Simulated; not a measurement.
# ZnHgO2: from a guess to a relaxed structure, part 2 of 3

Where does this trial cell of ZnHgO2 go when cell and atoms are let free?

DFT PBE, scalar-relativistic, plane waves, PAW. Earlier steps stand in the parts before.

### 3 A loose first relaxation

Contents of input.yaml:

```yaml
crystal:
  lattice:
    - [0.0, 3.99139413, 3.99139413]
    - [3.99139413, 0.0, 3.99139413]
    - [3.99139413, 3.99139413, 0.0]
  atoms:
    - { symbol: Zn, position: [0.25, 0.25, 0.25] }
    - { symbol: Zn, position: [0.0, 0.0, 0.0] }
    - { symbol: Hg, position: [0.75, 0.75, 0.75] }
    - { symbol: Hg, position: [0.5, 0.5, 0.5] }
    - { symbol: O, position: [0.625, 0.625, 0.625] }
    - { symbol: O, position: [0.625, 0.625, 0.125] }
    - { symbol: O, position: [0.625, 0.125, 0.625] }
    - { symbol: O, position: [0.125, 0.625, 0.625] }
basis:
  ecutwfc: 420
kpoints:
  mp_grid: { grid: [4, 4, 4] }
hamiltonian:
  xc: pbe
scf:
  occupations: { method: gaussian, width: 0.1 }
  lower_state_search: "off"
output:
  forces: true
  stress: true
  eigenvalues: true
relax:
  adjacent_minimum: "off"
  f_tol: 0.04
  max_steps: 70
  cell: { stress_tol: 0.4 }
```

Command:

```console
dft run input.yaml --threads 1 --pin off --max-ram 2560MiB --backend cpu --events-out ev --progress --plain --runs-dir out
```

The program printed:

```text
Warning: RAYON_NUM_THREADS=1 ignored (pool sized by the plan → 1); use --threads N
Engine: dft, x86_64-unknown-linux-gnu
Pseudopotentials: kind: paw
Pseudopotential: Zn, paw, valence charge 12, recommended cutoff 420 eV (normal), Zn.paw
Pseudopotential: Hg, paw, valence charge 20, recommended cutoff 420 eV (normal), Hg.paw
Pseudopotential: O, paw, valence charge 6, recommended cutoff 420 eV (normal), O.paw
Functional definition: PBE
  parameter kappa = 0.804
  parameter beta = 0.06672455060314922
  exchange = pbe_x(kappa = kappa, mu = beta*pi^2/3)
  correlation = pbe_c(beta = beta)
Crystal: 8 atoms, lattice volume = 127.176 Å³
Basis set: ecut = 420 eV, 2445 PW (Γ), exchange–correlation on 80×80×80 points (8 copies of the dense FFT grid, shifted against one another)
Bands: 53, of which v1, the nominal top of the filled ones, is band 44 counted from 1 (43 counted from 0)
Symmetry: 48 space group operations
Space group: Fd-3m (ITA 227), of the structure as read, at distance tolerance 5.0e-5 Å
k-points: 8 of 64
Non-local potential: Zn, projectors of the file, l = 0: 2, l = 1: 2, l = 2: 3, l = 3: 1
Non-local potential: Hg, projectors of the file, l = 0: 3, l = 1: 2, l = 2: 2, l = 3: 1
Non-local potential: O, projectors of the file, l = 0: 2, l = 1: 2, l = 2: 1
PAW form: soft (Blöchl's): semilocal exchange-correlation on the pseudo side does not see the compensation charge
PAW one-centre angular grid: Zn, 590 points (default); XC on 64 Gauss nodes
PAW one-centre angular grid: Hg, 590 points (default); XC on 64 Gauss nodes
PAW one-centre angular grid: O, 110 points (default); XC on 64 Gauss nodes
Initial density: superposition of atomic densities (neutral atoms: chi_scale 0, normalization atom), corrected by the library's trained network
Initial wavefunctions: pseudopotential atomic-orbital guess
Functional: x = pbe(κ = 0.804, μ = 0.2195149727645171), c = pbe(β = 0.06672455060314922)
SCF iter   1: F=—  HF=-36506.403395 eV  |F-HF|=—  |Δ(HF+E_count)|=         —  Δρ=1.18e-2  dr2=5.01e-1  ethr=1.77e-3  ⟨swp⟩=6.0  Hψ=1694  notcnv=0  defer=4
preconditioner: auto → LDOS  [insulator: Δε(μ)=0.241 eV  Ē_g=11.834 eV  σ=0.100 eV  W_gap=0.53  n_scr=26 (ndim 8)  ℏωp=27.9 eV  f_vac=0.015  D(μ)=1.72/eV (n_scr^D=8)  ε∞_Penn≈6.6  β→1.0]
SCF iter   2: F=—  HF=-36506.283354 eV  |F-HF|=—  |Δ(HF+E_count)|=   1.20e-1  Δρ=1.27e-2  dr2=1.71e-1  ethr=5.69e-4  ⟨swp⟩=3.0  Hψ=735  notcnv=0  defer=21
preconditioner: auto → Resta (q_TF=auto, 2.566 Å⁻¹)  ε∞=6.6  [insulator: Δε(μ)=0.183 eV  Ē_g=11.844 eV  σ=0.100 eV  W_gap=0.65  n_scr=26 (ndim 8)  ℏωp=27.9 eV  f_vac=0.000  D(μ)=1.96/eV (n_scr^D=14)  ε∞_Penn≈6.6  β→0.5]
SCF iter   3: F=—  HF=-36506.249374 eV  |F-HF|=—  |Δ(HF+E_count)|=   3.40e-2  Δρ=3.31e-3  dr2=4.05e-2  ethr=1.95e-4  ⟨swp⟩=2.1  Hψ=712  notcnv=0  defer=21
SCF iter   4: F=—  HF=-36506.235869 eV  |F-HF|=—  |Δ(HF+E_count)|=   1.35e-2  Δρ=1.15e-3  dr2=3.53e-3  ethr=4.61e-5  ⟨swp⟩=2.0  Hψ=563  notcnv=0  defer=21
SCF iter   5: F=—  HF=-36506.235376 eV  |F-HF|=—  |Δ(HF+E_count)|=   4.93e-4  Δρ=6.05e-4  dr2=9.53e-4  ethr=4.01e-6  ⟨swp⟩=1.9  Hψ=526  notcnv=0  defer=21
SCF iter   6: F=—  HF=-36506.235201 eV  |F-HF|=—  |Δ(HF+E_count)|=   1.75e-4  Δρ=1.39e-4  dr2=2.65e-5  ethr=1.08e-6  ⟨swp⟩=2.2  Hψ=579  notcnv=0  defer=21
SCF iter   7: F=—  HF=-36506.235208 eV  |F-HF|=—  |Δ(HF+E_count)|=   6.29e-6  Δρ=6.60e-5  dr2=8.75e-6  ethr=3.02e-8  ⟨swp⟩=2.6  Hψ=640  notcnv=0  defer=21
SCF iter   8: F=—  HF=-36506.235209 eV  |F-HF|=—  |Δ(HF+E_count)|=   1.38e-6  Δρ=1.55e-5  dr2=2.94e-7  ethr=9.95e-9  ⟨swp⟩=2.6  Hψ=592  notcnv=0  defer=21
SCF iter   9: F=-36506.235209 eV  HF=-36506.235209 eV  |F-HF|=8.70e-9  |Δ(HF+E_count)|=   1.19e-7  Δρ=3.37e-6  dr2=1.11e-8  ethr=1.14e-10  ⟨swp⟩=10.6  Hψ=1747  notcnv=0
SCF 1 converged in 9 iterations: F = -36506.235209 eV  dr2 = 1.11e-8
relax step   1: F+E_penalty+E_count = -36506.23520926 eV  Δ(F+E_penalty+E_count) = +0.000e0 eV  max|allowed force component| = 6.708e-17 eV/Å  Δτ_max = 0.0000 Å  P = +72.309 GPa  Ω = 127.176 Å³  (9 SCF iters, dr2 threshold 1.00e-7 eV, accepted)
Crystal: 8 atoms, lattice volume = 146.697 Å³
Basis set: ecut = 420 eV, 2837 PW (Γ), exchange–correlation on 80×80×80 points (8 copies of the dense FFT grid, shifted against one another)
Initial density: handed on by an earlier stage of this run
Initial wavefunctions: those handed on with the density
iter 1 solved again at ethr=2.41e-3 eV; its pass at ethr=3.10e-3 eV (dr2=2.12e0 eV) is discarded
SCF iter   1: F=—  HF=-36512.988893 eV  |F-HF|=—  |Δ(HF+E_count)|=         —  Δρ=2.28e-2  dr2=2.14e0  ethr=2.41e-3  ⟨swp⟩=1.4  Hψ=2197  notcnv=0
preconditioner: auto → LDOS  [insulator: Δε(μ)=0.126 eV  Ē_g=11.057 eV  σ=0.100 eV  W_gap=0.59  n_scr=50 (ndim 8)  ℏωp=26.0 eV  f_vac=0.060  D(μ)=13.07/eV (n_scr^D=168)  ε∞_Penn≈6.5  β→1.0]
SCF iter   2: F=—  HF=-36512.749466 eV  |F-HF|=—  |Δ(HF+E_count)|=   2.39e-1  Δρ=1.68e-2  dr2=5.89e-1  ethr=2.41e-3  ⟨swp⟩=2.0  Hψ=493  notcnv=0
SCF iter   3: F=—  HF=-36512.772354 eV  |F-HF|=—  |Δ(HF+E_count)|=   2.29e-2  Δρ=1.66e-2  dr2=4.16e-1  ethr=6.70e-4  ⟨swp⟩=2.1  Hψ=772  notcnv=0  defer=24
SCF iter   4: F=—  HF=-36512.627103 eV  |F-HF|=—  |Δ(HF+E_count)|=   1.45e-1  Δρ=6.27e-3  dr2=9.14e-2  ethr=4.73e-4  ⟨swp⟩=2.0  Hψ=617  notcnv=0  defer=24
SCF iter   5: F=—  HF=-36512.608404 eV  |F-HF|=—  |Δ(HF+E_count)|=   1.87e-2  Δρ=3.06e-3  dr2=2.01e-2  ethr=1.04e-4  ⟨swp⟩=1.2  Hψ=492  notcnv=0  defer=24
SCF iter   6: F=—  HF=-36512.605807 eV  |F-HF|=—  |Δ(HF+E_count)|=   2.60e-3  Δρ=8.15e-4  dr2=8.91e-4  ethr=2.29e-5  ⟨swp⟩=2.4  Hψ=627  notcnv=0  defer=24
SCF iter   7: F=—  HF=-36512.605682 eV  |F-HF|=—  |Δ(HF+E_count)|=   1.24e-4  Δρ=2.14e-4  dr2=1.11e-4  ethr=1.01e-6  ⟨swp⟩=2.0  Hψ=661  notcnv=0  defer=24
SCF iter   8: F=—  HF=-36512.605730 eV  |F-HF|=—  |Δ(HF+E_count)|=   4.71e-5  Δρ=3.32e-5  dr2=2.39e-6  ethr=1.27e-7  ⟨swp⟩=2.0  Hψ=594  notcnv=0  defer=24
SCF iter   9: F=-36512.605729 eV  HF=-36512.605729 eV  |F-HF|=2.26e-8  |Δ(HF+E_count)|=   4.81e-7  Δρ=7.05e-6  dr2=7.83e-8  ethr=9.09e-10  ⟨swp⟩=11.1  Hψ=2058  notcnv=0
SCF 2 converged in 9 iterations: F = -36512.605729 eV  dr2 = 7.83e-8
relax step   2: F+E_penalty+E_count = -36512.60572910 eV  Δ(F+E_penalty+E_count) = -6.371e0 eV  max|allowed force component| = 1.284e-16 eV/Å  Δτ_max = 0.0000 Å  P = +36.645 GPa  Ω = 146.697 Å³  energy of the carried Pulay correction = -4.622e-2 eV  (9 SCF iters, dr2 threshold 8.00e-7 eV, accepted)
Crystal: 8 atoms, lattice volume = 167.568 Å³
Basis set: ecut = 420 eV, 3287 PW (Γ), exchange–correlation on 80×80×80 points (8 copies of the dense FFT grid, shifted against one another)
SCF iter   1: F=—  HF=-36516.138890 eV  |F-HF|=—  |Δ(HF+E_count)|=         —  Δρ=2.22e-2  dr2=2.96e0  ethr=3.10e-3  ⟨swp⟩=6.4  Hψ=1572  notcnv=0  defer=6
preconditioner: auto → LDOS  [metal: Δε(μ)=0.052 eV  Ē_g=10.446 eV  σ=0.100 eV  W_gap=0.29  n_scr=50 (ndim 8)  ℏωp=24.3 eV  f_vac=0.128  D(μ)=14.68/eV (n_scr^D=168)  β→1.0]
SCF iter   2: F=—  HF=-36515.894773 eV  |F-HF|=—  |Δ(HF+E_count)|=   2.44e-1  Δρ=1.42e-2  dr2=4.29e-1  ethr=3.10e-3  ⟨swp⟩=2.0  Hψ=531  notcnv=0  defer=24
SCF iter   3: F=—  HF=-36515.950240 eV  |F-HF|=—  |Δ(HF+E_count)|=   5.55e-2  Δρ=1.44e-2  dr2=4.18e-1  ethr=4.87e-4  ⟨swp⟩=2.4  Hψ=700  notcnv=0  defer=24
SCF iter   4: F=—  HF=-36515.827740 eV  |F-HF|=—  |Δ(HF+E_count)|=   1.22e-1  Δρ=6.33e-3  dr2=8.98e-2  ethr=4.75e-4  ⟨swp⟩=2.0  Hψ=706  notcnv=0  defer=24
SCF iter   5: F=—  HF=-36515.806506 eV  |F-HF|=—  |Δ(HF+E_count)|=   2.12e-2  Δρ=2.34e-3  dr2=1.31e-2  ethr=1.02e-4  ⟨swp⟩=2.0  Hψ=611  notcnv=0  defer=24
SCF iter   6: F=—  HF=-36515.804334 eV  |F-HF|=—  |Δ(HF+E_count)|=   2.17e-3  Δρ=4.25e-4  dr2=4.35e-4  ethr=1.49e-5  ⟨swp⟩=2.2  Hψ=683  notcnv=0  defer=24
SCF iter   7: F=—  HF=-36515.804379 eV  |F-HF|=—  |Δ(HF+E_count)|=   4.50e-5  Δρ=2.24e-4  dr2=1.91e-4  ethr=4.94e-7  ⟨swp⟩=2.8  Hψ=663  notcnv=0  defer=24
SCF iter   8: F=—  HF=-36515.804360 eV  |F-HF|=—  |Δ(HF+E_count)|=   1.85e-5  Δρ=1.16e-4  dr2=5.43e-5  ethr=2.17e-7  ⟨swp⟩=1.0  Hψ=400  notcnv=0  defer=24
SCF iter   9: F=—  HF=-36515.804353 eV  |F-HF|=—  |Δ(HF+E_count)|=   7.72e-6  Δρ=1.87e-5  dr2=1.74e-6  ethr=6.17e-8  ⟨swp⟩=1.4  Hψ=412  notcnv=0  defer=24
SCF iter  10: F=-36515.804353 eV  HF=-36515.804353 eV  |F-HF|=2.23e-8  |Δ(HF+E_count)|=   2.20e-7  Δρ=3.99e-6  dr2=2.75e-8  ethr=9.09e-10  ⟨swp⟩=11.1  Hψ=1863  notcnv=0
SCF 3 converged in 10 iterations: F = -36515.804353 eV  dr2 = 2.75e-8
relax step   3: F+E_penalty+E_count = -36515.80435250 eV  Δ(F+E_penalty+E_count) = -3.199e0 eV  max|allowed force component| = 1.142e-16 eV/Å  Δτ_max = 0.0000 Å  P = +14.953 GPa  Ω = 167.568 Å³  energy of the carried Pulay correction = -8.892e-2 eV  (10 SCF iters, dr2 threshold 8.00e-7 eV, accepted)
[... 15 lines left out ...]
relax step   4: F+E_penalty+E_count = -36516.72284604 eV  Δ(F+E_penalty+E_count) = -9.185e-1 eV  max|allowed force component| = 7.748e-17 eV/Å  Δτ_max = 0.0000 Å  P = +2.468 GPa  Ω = 185.733 Å³  energy of the carried Pulay correction = -1.215e-1 eV  (10 SCF iters, dr2 threshold 8.00e-7 eV, accepted)
[... 13 lines left out ...]
relax step   5: F+E_penalty+E_count = -36516.74757536 eV  Δ(F+E_penalty+E_count) = -2.473e-2 eV  max|allowed force component| = 1.000e-16 eV/Å  Δτ_max = 0.0000 Å  P = -0.178 GPa  Ω = 190.313 Å³  energy of the carried Pulay correction = -1.292e-1 eV  (8 SCF iters, dr2 threshold 8.00e-7 eV, accepted)
[... 14 lines left out ...]
relax step   6: F+E_penalty+E_count = -36517.80832860 eV  Δ(F+E_penalty+E_count) = -1.061e0 eV  max|allowed force component| = 8.095e-17 eV/Å  Δτ_max = 0.0000 Å  P = +6.448 GPa  Ω = 190.313 Å³  stress off target by 6.45e0 GPa  SCF on the basis re-selected at this cell (its energy is not comparable with the rows above)  (9 SCF iters)
[... 15 lines left out ...]
relax step   7: F+E_penalty+E_count = -36518.11518125 eV  Δ(F+E_penalty+E_count) = -3.069e-1 eV  max|allowed force component| = 4.192e-17 eV/Å  Δτ_max = 0.0000 Å  P = +2.905 GPa  Ω = 201.967 Å³  energy of the carried Pulay correction = -2.633e-2 eV  (9 SCF iters, dr2 threshold 8.00e-7 eV, accepted)
[... 14 lines left out ...]
relax step   8: F+E_penalty+E_count = -36518.18969625 eV  Δ(F+E_penalty+E_count) = -7.452e-2 eV  max|allowed force component| = 7.315e-17 eV/Å  Δτ_max = 0.0000 Å  P = +0.531 GPa  Ω = 212.638 Å³  energy of the carried Pulay correction = -6.234e-2 eV  (9 SCF iters, dr2 threshold 8.00e-7 eV, accepted)
[... 12 lines left out ...]
relax step   9: F+E_penalty+E_count = -36518.18370651 eV  Δ(F+E_penalty+E_count) = +5.990e-3 eV  max|allowed force component| = 9.021e-17 eV/Å  Δτ_max = 0.0000 Å  P = -0.002 GPa  Ω = 215.182 Å³  energy of the carried Pulay correction = -7.251e-2 eV  (7 SCF iters, dr2 threshold 7.05e-7 eV, accepted)
iter 1 solved again at ethr=1.76e-6 eV; its pass at ethr=3.10e-3 eV (dr2=1.55e-3 eV) is discarded
SCF iter   1: F=—  HF=-36518.223731 eV  |F-HF|=—  |Δ(HF+E_count)|=         —  Δρ=1.21e-3  dr2=9.45e-4  ethr=1.76e-6  ⟨swp⟩=2.4  Hψ=2386  notcnv=0
preconditioner: auto → LDOS  [metal: Δε(μ)=0.048 eV  Ē_g=9.313 eV  σ=0.100 eV  W_gap=0.26  n_scr=58 (ndim 8)  ℏωp=21.5 eV  f_vac=0.278  D(μ)=11.66/eV (n_scr^D=112)  β→1.0]
SCF iter   2: F=—  HF=-36518.262218 eV  |F-HF|=—  |Δ(HF+E_count)|=   3.85e-2  Δρ=4.86e-4  dr2=6.59e-4  ethr=1.07e-6  ⟨swp⟩=2.0  Hψ=716  notcnv=0
SCF iter   3: F=—  HF=-36518.262119 eV  |F-HF|=—  |Δ(HF+E_count)|=   9.94e-5  Δρ=1.40e-4  dr2=4.94e-5  ethr=7.49e-7  ⟨swp⟩=1.6  Hψ=541  notcnv=0
SCF iter   4: F=—  HF=-36518.262093 eV  |F-HF|=—  |Δ(HF+E_count)|=   2.58e-5  Δρ=1.44e-4  dr2=5.64e-5  ethr=5.62e-8  ⟨swp⟩=2.0  Hψ=595  notcnv=0
SCF iter   5: F=—  HF=-36518.262081 eV  |F-HF|=—  |Δ(HF+E_count)|=   1.18e-5  Δρ=1.57e-5  dr2=5.91e-7  ethr=5.62e-8  ⟨swp⟩=2.0  Hψ=552  notcnv=0
SCF iter   6: F=—  HF=-36518.261933 eV  |F-HF|=—  |Δ(HF+E_count)|=   1.48e-4  Δρ=8.38e-6  dr2=2.02e-7  ethr=6.72e-10  ⟨swp⟩=2.4  Hψ=656  notcnv=0
SCF iter   7: F=—  HF=-36518.261933 eV  |F-HF|=—  |Δ(HF+E_count)|=   2.40e-8  Δρ=5.34e-6  dr2=7.10e-8  ethr=2.30e-10  ⟨swp⟩=1.8  Hψ=636  notcnv=0
SCF iter   8: F=—  HF=-36518.261933 eV  |F-HF|=—  |Δ(HF+E_count)|=   1.01e-8  Δρ=1.39e-6  dr2=6.23e-9  ethr=8.07e-11  ⟨swp⟩=2.1  Hψ=592  notcnv=0
SCF iter   9: F=-36518.261933 eV  HF=-36518.261933 eV  |F-HF|=7.57e-10  |Δ(HF+E_count)|=  1.16e-10  Δρ=4.53e-7  dr2=7.10e-10  ethr=5.82e-12  ⟨swp⟩=4.0  Hψ=1275  notcnv=0
SCF 10 converged in 9 iterations: F = -36518.261933 eV  dr2 = 7.10e-10
relax step  10: F+E_penalty+E_count = -36518.26193285 eV  Δ(F+E_penalty+E_count) = -7.823e-2 eV  max|allowed force component| = 6.043e-17 eV/Å  Δτ_max = 0.0000 Å  P = +0.139 GPa  Ω = 215.182 Å³  stress off target by 1.39e-1 GPa  SCF on the basis re-selected at this cell (its energy is not comparable with the rows above)  (9 SCF iters)
basis re-selected at this cell: Δ(F+E_penalty+E_count) = -7.823e-2 eV, ΔP = +0.141 GPa vs the last step (what re-selecting the basis moved, of the pressure what is left beyond the Pulay correction that the steps carried, after the strain that the cell walked since its last selection, with what the two solves' SCF thresholds leave and, on support functions, any second-order correction that the steps lacked; it is no measure of the basis error at this ecutwfc). This SCF's stress stands 1.39e-1 GPa from its target on what of the cell is left free (relax.cell.stress_tol is 4.00e-1 GPa) and its largest allowed force component is 6.04e-17 eV/Å (relax.f_tol is 4.00e-2 eV/Å): within both
SCF converged after 9 iterations
Free energy (F): -36518.261933 eV
Harris-Foulkes:  -36518.261933 eV  (|F-HF|=7.57e-10)
Internal energy: -36518.204227 eV  (E = F + TS)
E sigma→0 (E₀):  -36518.233080 eV
Entropy (-TS):   -0.057706 eV (-7.213 meV/atom)
Fermi energy:    2.082394 eV
--- Per-component energies (eV) ---
  E_band       = -1423.876201
  E_kinetic    = 2141.437832
  E_local      = -14587.352376  (includes V_loc(G=0)·N_el)
  E_nonlocal   = 1569.796897
  E_hartree    = 6122.331120
  E_xc         = -995.224735
  E_vxc        = -983.854887  (∫ρ·V_xc dr)
  E_paw        = -24170.513963  (= ΣΔE_a)
  E_vpaw       = -1808.575976  (= ΣTr[D̂ρ^β])
  E_aug_tail   = 0.010864  (compensation charges beyond the density's cutoff)
  E_ewald      = -6598.689865
  E_smearing   = -0.057706  (= −TS)
  E_closure    = -0.000000  (closes the sum)
  Σ components = -36518.261933   (vs F -36518.261933, Δ=0.00e0)
--- Forces (eV/Å), atoms counted from 1 ---
  atom   1  Zn     0.00000000    -0.00000000     0.00000000
  atom   2  Zn     0.00000000     0.00000000    -0.00000000
  atom   3  Hg    -0.00000000    -0.00000000    -0.00000000
  atom   4  Hg     0.00000000     0.00000000    -0.00000000
  atom   5  O     -0.00000000     0.00000000     0.00000000
  atom   6  O      0.00000000    -0.00000000    -0.00000000
  atom   7  O     -0.00000000    -0.00000000    -0.00000000
  atom   8  O      0.00000000     0.00000000     0.00000000
  max |Σ_I F_I| component: 3.47e-17 eV/Å
--- Stress (GPa, compression-positive) ---
        0.139168       0.000000       0.000000
        0.000000       0.139168       0.000000
        0.000000       0.000000       0.139168
  P = ⅓ Tr σ = 0.1392 GPa (1.392 kbar)
--- Band table (eV; the first three rows and the last of 8) ---
  k-point 0: bands = ["-112.0255", "-112.0254", "-60.4781", "-60.4781", "-60.4781", "-60.4778", "-60.4778", "-60.4778", "-14.9568", "-14.6373", "-14.6373", "-14.6373", "-5.3568", "-5.3568", "-5.3568", "-4.2718", "-4.2718", "-4.2531", "-3.6741", "-3.6741", "-3.1540", "-3.1540", "-3.1540", "-3.1316", "-3.1316", "-3.1180", "-3.1180", "-3.1180", "-3.1126", "-3.1126", "-3.0441", "-3.0441", "-3.0441", "-0.4553", "-0.4553", "-0.4553", "0.4731", "1.1525", "1.1525", "1.1525", "1.7127", "1.7127", "2.4285", "2.5896", "2.5896", "2.5896", "4.3052", "6.3120", "6.3120", "6.3120", "7.8812", "7.8812", "7.8812"]
  k-point 1: bands = ["-112.0255", "-112.0254", "-60.4781", "-60.4781", "-60.4781", "-60.4778", "-60.4778", "-60.4778", "-14.9244", "-14.6720", "-14.6373", "-14.6373", "-5.3448", "-5.3448", "-5.2870", "-4.5354", "-4.2207", "-4.2207", "-3.7513", "-3.7513", "-3.1652", "-3.1652", "-3.1430", "-3.1343", "-3.1343", "-3.1281", "-3.1281", "-3.1169", "-3.1140", "-3.1140", "-3.0721", "-3.0721", "-2.7027", "-0.4201", "-0.2612", "-0.2612", "0.6109", "1.1537", "1.1700", "1.1700", "1.6202", "1.6202", "1.9569", "2.1753", "2.4767", "2.4767", "4.7781", "6.3210", "6.3210", "6.5882", "7.8274", "7.9236", "7.9236"]
  k-point 2: bands = ["-112.0254", "-112.0254", "-60.4781", "-60.4781", "-60.4781", "-60.4778", "-60.4778", "-60.4778", "-14.8789", "-14.7196", "-14.6373", "-14.6373", "-5.3327", "-5.3327", "-5.1611", "-4.8108", "-4.1359", "-4.1359", "-3.8685", "-3.8685", "-3.1864", "-3.1864", "-3.1445", "-3.1445", "-3.1385", "-3.1248", "-3.1248", "-3.1194", "-3.1173", "-3.1173", "-3.0828", "-3.0828", "-2.4087", "-0.1890", "-0.0432", "-0.0432", "0.4060", "1.1546", "1.2000", "1.2000", "1.4759", "1.4759", "1.7816", "1.8575", "2.3747", "2.3747", "4.7306", "6.3335", "6.3335", "7.4073", "7.7693", "7.9321", "7.9321"]
  k-point 7: bands = ["-112.0254", "-112.0254", "-60.4781", "-60.4781", "-60.4780", "-60.4780", "-60.4778", "-60.4778", "-14.7999", "-14.7999", "-14.6374", "-14.6374", "-5.3071", "-5.3071", "-5.0272", "-5.0272", "-4.0244", "-4.0244", "-3.9917", "-3.9917", "-3.3024", "-3.3024", "-3.1447", "-3.1447", "-3.1251", "-3.1251", "-3.1240", "-3.1240", "-3.1215", "-3.1215", "-3.1106", "-3.1106", "-1.3814", "-1.3814", "0.4449", "0.4449", "0.7352", "0.7352", "1.1517", "1.1517", "1.4214", "1.4214", "1.8522", "1.8522", "2.0862", "2.0862", "5.3725", "5.3725", "7.3073", "7.3073", "7.3393", "7.3393", "8.8497"]
--- Relaxed structure (8 steps of the walk, 8 accepted, 2 SCFs on fresh bases) ---
  F+E_penalty+E_count = -36518.26193285 eV   max|allowed force component| = 6.043e-17 eV/Å   (the final SCF, on the basis selected at the relaxed cell)
  cell:  # Å, volume = 215.1818 Å³
    - [-5.018941092468096e-33, 4.756182479724108, 4.756182479724108]
    - [4.756182479724108, -1.8598111519409496e-33, 4.756182479724108]
    - [4.756182479724108, 4.756182479724108, -1.5286116098686774e-34]
  atoms:
    - { symbol: Zn, position: [0.25, 0.25, 0.25] }
    - { symbol: Zn, position: [4.574698301984755e-34, 4.4959470739245333e-35, -1.1205999355615637e-34] }
    - { symbol: Hg, position: [0.75, 0.75, 0.75] }
    - { symbol: Hg, position: [0.5, 0.5, 0.5] }
    - { symbol: O, position: [0.6250000000000001, 0.6250000000000001, 0.6250000000000001] }
    - { symbol: O, position: [0.6250000000000001, 0.6250000000000001, 0.12499999999999989] }
    - { symbol: O, position: [0.6250000000000001, 0.12499999999999989, 0.625] }
    - { symbol: O, position: [0.12499999999999989, 0.6250000000000001, 0.625] }
```

Wall time 1.8 min (1 thread of AMD EPYC (Zen 3), shared host); peak memory 0.52 GiB.

Relaxation path:

| step | energy from step 1 (eV/cell) | largest force component (eV/Å) | pressure (GPa) | volume (Å³) |
| --- | --- | --- | --- | --- |
| 1 | 0.0000 | 0.0000 | 72.31 | 127.18 |
| 2 | -6.3705 | 0.0000 | 36.64 | 146.70 |
| 3 | -9.5691 | 0.0000 | 14.95 | 167.57 |
| 4 | -10.4876 | 0.0000 | 2.47 | 185.73 |
| 5 | -10.5124 | 0.0000 | -0.18 | 190.31 |
| 6 | -11.5731 | 0.0000 | 6.45 | 190.31 |
| 7 | -11.8800 | 0.0000 | 2.91 | 201.97 |
| 8 | -11.9545 | 0.0000 | 0.53 | 212.64 |
| 9 | -11.9485 | 0.0000 | 0.00 | 215.18 |
| 10 | -12.0267 | 0.0000 | 0.14 | 215.18 |

Step 1 is the start. Steps 6, 10 each repeat the geometry before them on a plane-wave basis chosen anew, so the energy can jump there without any move. The walk judges its steps with a correction for the finite basis (Pulay term) that this column leaves out, so accepted steps can climb here and lower ones be refused.

Lengths and angles in the start's conventional setting:

|  | before | after | change |
| --- | --- | --- | --- |
| a (Å) | 7.983 | 9.512 | +19.2 % |
| b (Å) | 7.983 | 9.512 | +19.2 % |
| c (Å) | 7.983 | 9.512 | +19.2 % |
| volume (Å³/atom) | 15.90 | 26.90 | +69.2 % |
| shortest distance (Å) | 1.728 | 2.059 | +19.2 % |
| space group (0.01 Å) | Fd-3m | Fd-3m | same |

Forces and stress were held to the start's 48 operations: a distortion of lower symmetry was not tested.

(Continued in part 3 of 3.)
